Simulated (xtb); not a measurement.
# GFN1-xTB run of CH10B2SSi (SMILES B[BH2-][S+](C)[SiH3])

Aim: the energy change on altering one bond length of CH10B2SSi at GFN1-xTB, from 2 runs. 

The calculation is run with xtb 6.7.1.

17 further runs of the same task are left out: 17 set aside as unsound or not needed.

### Step 1. The system as given

CH10B2SSi: 15 atoms, total charge 0, spin state singlet. SMILES: `B[BH2-][S+](C)[SiH3]`. The coordinates come from a GFN2-xTB relaxation. This is one conformer, not always the lowest.

Bond lengths: B1–B2 1.657 Å, B2–S3 2.073 Å, S3–C4 1.825 Å, S3–Si5 2.183 Å, B1–H6 1.177 Å, B1–H7 1.181 Å, B2–H8 1.197 Å, B2–H9 1.191 Å, C4–H10 1.086 Å, C4–H11 1.085 Å, C4–H12 1.085 Å, Si5–H13 1.462 Å, Si5–H14 1.459 Å, Si5–H15 1.450 Å. Some angles: B1–B2–S3 109.8°, B2–S3–C4 101.3°, B2–S3–Si5 102.1°, C4–S3–Si5 99.1°, B1–B2–H8 116.4°, B1–B2–H9 116.3°, S3–B2–H8 100.9°, S3–B2–H9 100.0°, B2–B1–H6 120.9°, B2–B1–H7 124.9°.

### Step 2. Energy and forces at GFN1-xTB

Contents of in.coord:

```
$coord angs
    -1.6152000     1.0215800     1.7012600  B
    -0.4304300    -0.1018800     1.4177200  B
     0.8247400     0.5680200    -0.0901000  S
     1.8899500    -0.8925000    -0.3438300  C
    -0.4424000     0.3834000    -1.8586600  Si
    -2.4344300     0.8409500     2.5269600  H
    -1.7350000     2.0394900     1.1135300  H
    -0.7879100    -1.1505200     0.9646100  H
     0.3638400    -0.2629000     2.2904500  H
     1.2865400    -1.7935700    -0.2906700  H
     2.6199900    -0.8949700     0.4590100  H
     2.3919500    -0.8163700    -1.3031800  H
     0.4546500     0.7272200    -2.9603800  H
    -0.8712900    -1.0069700    -1.9640800  H
    -1.5150000     1.3390200    -1.6626400  H
$end
```

The run is started by

```sh
$ xtb in.coord --chrg 0 --grad --json --gfn 1 -P 1 | tee xtb.out
```

What it wrote:

```text
* xtb version 6.7.1
[...]
          :  # basis functions                  52          :
[...]
          :  # electrons                        30          :
[...]
          :  Hamiltonian                  GFN1-xTB          :
[...]
          :  net charge                          0          :
          :  unpaired electrons                  0          :
[...]
   *** convergence criteria satisfied after 10 iterations ***
[...]
         ::                     SUMMARY                     ::
         :::::::::::::::::::::::::::::::::::::::::::::::::::::
         :: total energy             -15.836722066682 Eh    ::
         :: gradient norm              0.033859460401 Eh/a0 ::
         :: HOMO-LUMO gap              3.978886072264 eV    ::
         ::.................................................::
         :: SCC energy               -15.989783138044 Eh    ::
         :: -> electrostatic           0.013351228025 Eh    ::
         :: repulsion energy           0.159372237963 Eh    ::
         :: dispersion energy         -0.006311166601 Eh    ::
         :: halogen bond corr.         0.000000000000 Eh    ::
         :: add. restraining           0.000000000000 Eh    ::
         :: total charge               0.000000000000 e     ::
         :::::::::::::::::::::::::::::::::::::::::::::::::::::
[...]
        15        2.0000           -0.3939144             -10.7190 (HOMO)
        16                         -0.2476930              -6.7401 (LUMO)
[...]
     #   Z sym  total        # sym  WBO       # sym  WBO       # sym  WBO
 ---------------------------------------------------------------------------
     1   5 B    3.112 --     2 B    1.062     6 H    0.961     7 H    0.958
     2   5 B    3.516 --     1 B    1.062     9 H    0.921     8 H    0.908
                             3 S    0.516
     3  16 S    2.602 --     5 Si   1.088     4 C    0.917     2 B    0.516
     4   6 C    3.967 --    12 H    0.987    11 H    0.987    10 H    0.986
                             3 S    0.917
     5  14 Si   4.082 --     3 S    1.088    14 H    0.932    13 H    0.931
                            15 H    0.931
     6   1 H    0.995 --     1 B    0.961
     7   1 H    0.992 --     1 B    0.958
     8   1 H    0.987 --     2 B    0.908
     9   1 H    0.994 --     2 B    0.921
    10   1 H    1.009 --     4 C    0.986
[...]
          | TOTAL ENERGY              -15.836722066682 Eh   |
          | GRADIENT NORM               0.033859460401 Eh/α |
          | HOMO-LUMO GAP               3.978886072264 eV   |
           -------------------------------------------------
[...]
```

Standard error:

```text
normal termination of xtb
```

Run time: 0.06 s. Hardware: 1 thread of Intel Xeon Platinum 8259CL at 2.50GHz (Skylake/Cascade Lake), shared host.

### Step 3. The distorted shape at the same level

Contents of .CHRG:

```
0
```

Contents of .UHF:

```
0
```

Contents of coord:

```
$coord angs
    -2.2427560     0.6866460     2.4551350  B
    -1.0579860    -0.4368140     2.1715950  B
     0.8247400     0.5680200    -0.0901000  S
     1.8899500    -0.8925000    -0.3438300  C
    -0.4424000     0.3834000    -1.8586600  Si
    -3.0619860     0.5060160     3.2808350  H
    -2.3625560     1.7045560     1.8674050  H
    -1.4154660    -1.4854540     1.7184850  H
    -0.2637160    -0.5978340     3.0443250  H
     1.2865400    -1.7935700    -0.2906700  H
     2.6199900    -0.8949700     0.4590100  H
     2.3919500    -0.8163700    -1.3031800  H
     0.4546500     0.7272200    -2.9603800  H
    -0.8712900    -1.0069700    -1.9640800  H
    -1.5150000     1.3390200    -1.6626400  H
$end
```

The run is started by

```sh
$ xtb --gfn 1 --grad -- coord > xtb.out
```

What it wrote:

```text
* xtb version 6.7.1
[...]
          :  # basis functions                  52          :
[...]
          :  # electrons                        30          :
[...]
          :  Hamiltonian                  GFN1-xTB          :
[...]
          :  net charge                          0          :
          :  unpaired electrons                  0          :
[...]
   *** convergence criteria satisfied after 10 iterations ***
[...]
         ::                     SUMMARY                     ::
         :::::::::::::::::::::::::::::::::::::::::::::::::::::
         :: total energy             -15.810946195485 Eh    ::
         :: gradient norm              0.071928514525 Eh/a0 ::
         :: HOMO-LUMO gap              3.912035223959 eV    ::
         ::.................................................::
         :: SCC energy               -15.962362213701 Eh    ::
         :: -> electrostatic           0.007287736186 Eh    ::
         :: repulsion energy           0.156991768743 Eh    ::
         :: dispersion energy         -0.005575750527 Eh    ::
         :: halogen bond corr.         0.000000000000 Eh    ::
         :: add. restraining           0.000000000000 Eh    ::
         :: total charge              -0.000000000000 e     ::
         :::::::::::::::::::::::::::::::::::::::::::::::::::::
[...]
        15        2.0000           -0.4207357             -11.4488 (HOMO)
        16                         -0.2769710              -7.5368 (LUMO)
[...]
     #   Z sym  total        # sym  WBO       # sym  WBO       # sym  WBO
 ---------------------------------------------------------------------------
     1   5 B    3.115 --     2 B    1.117     7 H    0.961     6 H    0.933
     2   5 B    3.175 --     1 B    1.117     9 H    0.940     8 H    0.937
     3  16 S    2.384 --     5 Si   1.291     4 C    0.936
     4   6 C    3.980 --    10 H    0.991    12 H    0.990    11 H    0.989
                             3 S    0.936
     5  14 Si   4.205 --     3 S    1.291    13 H    0.935    14 H    0.934
                            15 H    0.934
     6   1 H    1.000 --     1 B    0.933
     7   1 H    0.996 --     1 B    0.961
     8   1 H    0.999 --     2 B    0.937
     9   1 H    1.000 --     2 B    0.940
    10   1 H    1.009 --     4 C    0.991
    11   1 H    1.014 --     4 C    0.989
[...]
          | TOTAL ENERGY              -15.810946195485 Eh   |
          | GRADIENT NORM               0.071928514525 Eh/α |
          | HOMO-LUMO GAP               3.912035223959 eV   |
           -------------------------------------------------
[...]
```

Standard error:

```text
normal termination of xtb
```

Wall time 0.06 s (1 thread of Intel Xeon Platinum 8259CL at 2.50GHz (Skylake/Cascade Lake), shared host).

### Step 4. Outcome

At GFN1-xTB:

| quantity | value |
| --- | --- |
| first shape: total energy | -15.83672 Eh |
| first shape: dipole moment | 4.97 D |
| first shape: HOMO energy | -10.72 eV |
| first shape: LUMO energy | -6.74 eV |
| first shape: HOMO–LUMO gap | 3.98 eV |
| first shape: dispersion energy | -16.57 kJ/mol |
| first shape: largest force on an atom | 0.887 eV/Å |
| distorted shape: total energy | -15.81095 Eh |
| distorted shape: dipole moment | 2.31 D |
| distorted shape: HOMO energy | -11.45 eV |
| distorted shape: LUMO energy | -7.54 eV |
| distorted shape: HOMO–LUMO gap | 3.91 eV |
| distorted shape: dispersion energy | -14.64 kJ/mol |
| distorted shape: largest force on an atom | 2.136 eV/Å |
| energy change with the B2–S3 bond stretched from 2.073 to 3.110 Å | 0.701 eV |

What this shows: With the B2–S3 bond stretched from 2.073 to 3.110 Å the energy rises by 0.70 eV (67.7 kJ/mol). The first shape isn't relaxed at this level, so the change isn't measured from a minimum. The largest force (first shape) is 0.89 eV/Å: the shape isn't a stationary point for this species at this level. Mulliken charges (distorted shape) run from -0.14 on S3 to +0.27 on Si5.
